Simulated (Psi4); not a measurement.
# B2O2 (diboron dioxide): PBE/aug-pcseg-2 (density fitting, sweep point 3)

What is the vertical ionisation energy of B2O2 (diboron dioxide) at PBE/aug-pcseg-2 (density fitting, sweep point 3)? The job is set up through a Python script.

The calculation is run with Psi4 1.11.

## 1. The system as given

B2O2: 4 atoms, total charge 0, spin state singlet. As SMILES, `O=BB=O`. The coordinates come from a PBE0-D4/def2-TZVP relaxation.

Bond lengths: O1–B2 1.197 Å, B2–B3 1.640 Å, B3–O4 1.197 Å. Angles: O1–B2–B3 180.0°, B2–B3–O4 180.0°.

## 2. A single-point energy at PBE/aug-pcseg-2 (density fitting, sweep point 3)

The input, b2o2.py:

```python
import psi4

psi4.set_memory('1600 MB')
psi4.set_num_threads(1)
psi4.set_output_file('b2o2.out', False)

geom = psi4.geometry("""
O     -0.743090     0.459760     1.817650
B     -0.302300     0.187070     0.739120
B      0.302150    -0.186920    -0.739220
O      0.743230    -0.459920    -1.817550
symmetry c1
""")

psi4.set_options(dict(basis='aug-pcseg-2', reference='rks', puream=True, scf_type='df', dft_radial_points=99, dft_spherical_points=590))

e, wfn = psi4.energy('pbe', return_wfn=True)
print(f'total energy {e:.8f} hartree = {e * 27.211386:.5f} eV')
```

Command:

```
python b2o2.py
```

b2o2.out:

```text
[...]
  Running in c1 symmetry.
[...]
  Nuclear repulsion =   66.762222931000380
[...]
  Multiplicity = 1
[...]
  Nalpha       = 13
  Nbeta        = 13
[...]
    Number of basis functions: 184
[...]
   @DF-RKS iter   1:  -199.69373383784512   -5.23637e-01   5.65079e-03 DIIS/ADIIS
[...]
   @DF-RKS iter   9:  -200.08710203229569   -7.51146e-08   2.44388e-07 DIIS
[...]
    Orbital Energies [Eh]
    ---------------------
    Doubly Occupied:
       1A    -18.790057     2A    -18.790055     3A     -6.571578
       4A     -6.571131     5A     -0.938913     6A     -0.938371
       7A     -0.485190     8A     -0.399410     9A     -0.388048
      10A     -0.368452    11A     -0.368452    12A     -0.348376
      13A     -0.348376
[...]
  @DF-RKS Final Energy:  -200.08710203229569
   => Energetics <=
    Nuclear Repulsion Energy =             66.7622229310003803
    One-Electron Energy =                -405.1686854156325239
    Two-Electron Energy =                 163.3643966615651664
    DFT Exchange-Correlation Energy =     -25.0450362092287300
    Empirical Dispersion Energy =           0.0000000000000000
    VV10 Nonlocal Energy =                  0.0000000000000000
    Total Energy =                       -200.0871020322956895
[...]
 Multipole Moments:
 ------------------------------------------------------------------------------------
     Multipole            Electronic (a.u.)      Nuclear  (a.u.)        Total (a.u.)
 ------------------------------------------------------------------------------------
 L = 1.  Multiply by 2.5417464519 to convert [e a0] to [Debye]
 Dipole X            :         -0.0003866            0.0001644           -0.0002222
 Dipole Y            :          0.0004135           -0.0001757            0.0002377
 Dipole Z            :         -0.0002679            0.0001134           -0.0001546
 Magnitude           :                                                    0.0003603
[...]
```

The script printed:

```text
total energy -200.08710203 hartree = -5444.64737 eV
```

Run time: 32 s. Hardware: 1 thread of Intel Xeon at 2.70GHz, shared host; peak memory 0.84 GiB.

## 3. The doublet cation, same level

The input, run.py:

```python
import psi4

psi4.set_memory(1600000000)
psi4.set_num_threads(1)
psi4.set_output_file('output.dat', False)

mol = psi4.geometry("""
1 2
O     -0.743090     0.459760     1.817650
B     -0.302300     0.187070     0.739120
B      0.302150    -0.186920    -0.739220
O      0.743230    -0.459920    -1.817550
symmetry c1
""")

psi4.set_options({
    'reference': 'uks',
    'puream': True,
    'scf_type': 'df',
    'dft_radial_points': 99,
    'dft_spherical_points': 590,
    'maxiter': 100,
})

result, w = psi4.energy("pbe/aug-pcseg-2", molecule=mol, return_wfn=True)
print(f'pbe/aug-pcseg-2 energy: {result:.10f} Eh')
```

Command:

```
python run.py
```

output.dat:

```text
[...]
  Running in c1 symmetry.
[...]
  Nuclear repulsion =   66.762222931000380
[...]
  Multiplicity = 2
[...]
  Nalpha       = 13
  Nbeta        = 12
[...]
    Number of basis functions: 184
[...]
   @DF-UKS iter   1:  -199.44601230800336   -2.75915e-01   3.64457e-03 ADIIS/DIIS
[...]
   @DF-UKS iter  12:  -199.60510843102497   -9.10728e-08   3.49178e-07 DIIS
[...]
   @S^2 Observed:                7.611168173E-01
[...]
    Orbital Energies [Eh]
    ---------------------
    Alpha Occupied:
       1A    -19.111636     2A    -19.111634     3A     -6.876055
       4A     -6.875615     5A     -1.256257     6A     -1.255840
       7A     -0.758078     8A     -0.689987     9A     -0.683382
      10A     -0.678613    11A     -0.670487    12A     -0.654231
      13A     -0.638194
    Alpha Virtual:
      14A     -0.400134    15A     -0.387839    16A     -0.242811
      17A     -0.204507    18A     -0.191709    19A     -0.191540
      20A     -0.118011    21A     -0.115888    22A     -0.096178
      23A     -0.087653    24A     -0.087611    25A     -0.078880
[...]
  @DF-UKS Final Energy:  -199.60510843102497
   => Energetics <=
    Nuclear Repulsion Energy =             66.7622229310003803
    One-Electron Energy =                -397.3661141560645547
    Two-Electron Energy =                 155.7079224707999288
    DFT Exchange-Correlation Energy =     -24.7091396767607385
    Empirical Dispersion Energy =           0.0000000000000000
    VV10 Nonlocal Energy =                  0.0000000000000000
    Total Energy =                       -199.6051084310249735
[...]
 Multipole Moments:
 ------------------------------------------------------------------------------------
     Multipole            Electronic (a.u.)      Nuclear  (a.u.)        Total (a.u.)
 ------------------------------------------------------------------------------------
 L = 1.  Multiply by 2.5417464519 to convert [e a0] to [Debye]
 Dipole X            :         -0.0004646            0.0001644           -0.0003002
 Dipole Y            :          0.0004784           -0.0001757            0.0003027
 Dipole Z            :         -0.0001827            0.0001134           -0.0000693
 Magnitude           :                                                    0.0004319
[...]
```

On the terminal:

```text
pbe/aug-pcseg-2 energy: -199.6051084310 Eh
```

It took 56 s on 1 thread of Intel Xeon at 2.70GHz, shared host; peak memory 0.84 GiB.

## 4. Outcome

At PBE/aug-pcseg-2 (density fitting, sweep point 3):

| quantity | value |
| --- | --- |
| singlet B2O2: total energy | -200.08710 Eh |
| singlet B2O2: dipole moment | 0.00 D |
| singlet B2O2: HOMO energy | -9.48 eV |
| singlet B2O2: LUMO energy | -3.37 eV |
| singlet B2O2: HOMO–LUMO gap | 6.11 eV |
| doublet cation: total energy | -199.60511 Eh |
| doublet cation: HOMO energy (highest over α and β) | -17.07 eV |
| doublet cation: LUMO energy (lowest over α and β) | -16.79 eV |
| doublet cation: ⟨S²⟩ | 0.761 |
| vertical ionisation energy (to the doublet cation) | 13.116 eV |

What this shows: Removing an electron at fixed nuclei costs 13.12 eV (302 kcal/mol). −ε(HOMO) before ionisation, 9.48 eV, is 3.64 eV below this ionisation energy.
